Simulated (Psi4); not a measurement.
**InHF (SMILES [F][InH]): U-wB97X-D/def2-QZVPPD (density fitting, core potential, sweep point 7)**

What is the vertical ionisation energy of InHF at U-wB97X-D/def2-QZVPPD (density fitting, core potential, sweep point 7)? 

Program for the calculation: Psi4 1.11.

## Step 1: The molecule

InHF has 3 atoms, charge 0, and is taken as a doublet. SMILES: `[F][InH]`. Geometry: relaxed at PBE0-D4/def2-TZVP.

Bond lengths: F1–In2 1.970 Å, In2–H3 1.779 Å. Angles: F1–In2–H3 113.8°.

## Step 2: The energy at U-wB97X-D/def2-QZVPPD (density fitting, core potential, sweep point 7)

Contents of job.py:

```python
import psi4

psi4.set_memory('1600 MB')
psi4.set_num_threads(1)
psi4.set_output_file('run.log', False)

m = psi4.geometry("""
0 2
F      1.088400     0.989500     0.694300
In    -0.522500     0.355100    -0.244800
H     -0.576900    -1.409400    -0.462800
units angstrom
symmetry c1
""")

psi4.set_options({
    'reference': 'uks',
    'puream': True,
    'scf_type': 'df',
    'dft_radial_points': 99,
    'dft_spherical_points': 590,
    'maxiter': 150,
})

E = psi4.energy('wb97x-d/def2-QZVPPD')
print('E =', round(E, 9))
```

On the command line:

```sh
$ python job.py
```

run.log, cut to the lines that bear on the results:

```text
[...]
    !!!  WARNING: ECP capability is in beta. Please check occupations closely.  !!!
[...]
  Running in c1 symmetry.
[...]
  Nuclear repulsion =   58.542473673905171
[...]
  Multiplicity = 2
[...]
  Nalpha       = 16
  Nbeta        = 15
[...]
    Number of basis functions: 187
[...]
   @DF-UKS iter   1:  -290.46438646884832   -1.13354e+00   3.98024e-03 ADIIS/DIIS
[...]
   @DF-UKS iter  10:  -290.65503334476091   -2.74235e-07   4.19176e-07 DIIS
[...]
   @S^2 Observed:                7.565736926E-01
[...]
    Orbital Energies [Eh]
    ---------------------
    Alpha Occupied:
       1A    -24.728650     2A     -4.795535     3A     -3.197891
       4A     -3.191380     5A     -3.187617     6A     -1.194106
       7A     -0.873329     8A     -0.869421     9A     -0.867006
      10A     -0.865026    11A     -0.860147    12A     -0.526452
      13A     -0.454015    14A     -0.443626    15A     -0.431843
      16A     -0.297172
    Alpha Virtual:
      17A     -0.014831    18A      0.027876    19A      0.038806
      20A      0.060740    21A      0.073019    22A      0.074655
      23A      0.079159    24A      0.079740    25A      0.084860
[...]
  @DF-UKS Final Energy:  -290.65503334476091
   => Energetics <=
    Nuclear Repulsion Energy =             58.5424736739051710
    One-Electron Energy =                -592.4274500125642362
    Two-Electron Energy =                 262.3779385127495516
    DFT Exchange-Correlation Energy =     -19.1478146828124487
    Empirical Dispersion Energy =          -0.0001808360389802
    VV10 Nonlocal Energy =                  0.0000000000000000
    Total Energy =                       -290.6550333447609091
[...]
 Multipole Moments:
 ------------------------------------------------------------------------------------
     Multipole            Electronic (a.u.)      Nuclear  (a.u.)        Total (a.u.)
 ------------------------------------------------------------------------------------
 L = 1.  Multiply by 2.5417464519 to convert [e a0] to [Debye]
 Dipole X            :        -17.2612823           16.1020080           -1.1592743
 Dipole Y            :         -3.2471811            3.0069949           -0.2401862
 Dipole Z            :         -0.0000007           -0.0000000           -0.0000007
 Magnitude           :                                                    1.1838946
[...]
```

On the terminal:

```text
E = -290.655033345
```

It took 19 s on 1 thread of Intel Xeon Platinum 8559C (Emerald Rapids), shared host; peak memory 1.2 GiB.

## Step 3: The singlet cation

Contents of job.py:

```python
import psi4

psi4.set_memory('1600 MB')
psi4.set_num_threads(1)
psi4.core.set_output_file('psi4.out', False)

molecule = psi4.geometry("""
1 1
F      1.088400     0.989500     0.694300
In    -0.522500     0.355100    -0.244800
H     -0.576900    -1.409400    -0.462800
units angstrom
symmetry c1
""")

psi4.set_options({
    'basis': 'def2-QZVPPD',
    'puream': True,
    'scf_type': 'df',
    'dft_radial_points': 99,
    'dft_spherical_points': 590,
})

e, wfn = psi4.energy('wb97x-d', molecule=molecule, return_wfn=True)
print(f'total energy {e:.8f} hartree = {e * 27.211386:.5f} eV')
```

On the command line:

```sh
$ python job.py
```

psi4.out, cut to the lines that bear on the results:

```text
[...]
    !!!  WARNING: ECP capability is in beta. Please check occupations closely.  !!!
[...]
  Running in c1 symmetry.
[...]
  Nuclear repulsion =   58.542473673905171
[...]
  Multiplicity = 1
[...]
  Nalpha       = 15
  Nbeta        = 15
[...]
    Number of basis functions: 187
[...]
   @DF-RKS iter   1:  -290.17911799691939   -8.48271e-01   3.64447e-03 DIIS/ADIIS
[...]
   @DF-RKS iter   9:  -290.33352594431517   -1.02342e-07   4.64524e-07 DIIS
[...]
    Orbital Energies [Eh]
    ---------------------
    Doubly Occupied:
       1A    -24.976335     2A     -5.094218     3A     -3.495776
       4A     -3.493481     5A     -3.484207     6A     -1.430182
       7A     -1.170073     8A     -1.168165     9A     -1.162228
      10A     -1.160618    11A     -1.153259    12A     -0.766268
      13A     -0.680859    14A     -0.675361    15A     -0.666503
[...]
  @DF-RKS Final Energy:  -290.33352594431517
   => Energetics <=
    Nuclear Repulsion Energy =             58.5424736739051710
    One-Electron Energy =                -583.8858354870322955
    Two-Electron Energy =                 254.0117258881984128
    DFT Exchange-Correlation Energy =     -19.0017091833474687
    Empirical Dispersion Energy =          -0.0001808360389802
    VV10 Nonlocal Energy =                  0.0000000000000000
    Total Energy =                       -290.3335259443151699
[...]
 Multipole Moments:
 ------------------------------------------------------------------------------------
     Multipole            Electronic (a.u.)      Nuclear  (a.u.)        Total (a.u.)
 ------------------------------------------------------------------------------------
 L = 1.  Multiply by 2.5417464519 to convert [e a0] to [Debye]
 Dipole X            :        -17.9434143           16.1020080           -1.8414064
 Dipole Y            :         -3.3559372            3.0069949           -0.3489422
 Dipole Z            :         -0.0000002           -0.0000000           -0.0000002
 Magnitude           :                                                    1.8741767
[...]
```

On the terminal:

```text
total energy -290.33352594 hartree = -7900.37764 eV
```

It took 12 s on 1 thread of Intel Xeon Platinum 8559C (Emerald Rapids), shared host; peak memory 1.2 GiB.

## Step 4: Outcome

At U-wB97X-D/def2-QZVPPD (density fitting, core potential, sweep point 7):

| quantity | value |
| --- | --- |
| doublet InHF: total energy | -290.65503 Eh |
| doublet InHF: dipole moment | 3.01 D |
| doublet InHF: HOMO energy (highest over α and β) | -8.09 eV |
| doublet InHF: LUMO energy (lowest over α and β) | -2.13 eV |
| doublet InHF: dispersion energy | -0.47 kJ/mol |
| doublet InHF: ⟨S²⟩ | 0.757 |
| singlet cation: total energy | -290.33353 Eh |
| singlet cation: HOMO energy | -18.14 eV |
| singlet cation: LUMO energy | -9.34 eV |
| singlet cation: HOMO–LUMO gap | 8.79 eV |
| singlet cation: dispersion energy | -0.47 kJ/mol |
| vertical ionisation energy (to the singlet cation) | 8.749 eV |

What this shows: The vertical ionisation energy comes to 8.75 eV (844 kJ/mol). Only the singlet of the ionised species was computed; a triplet could lie lower.
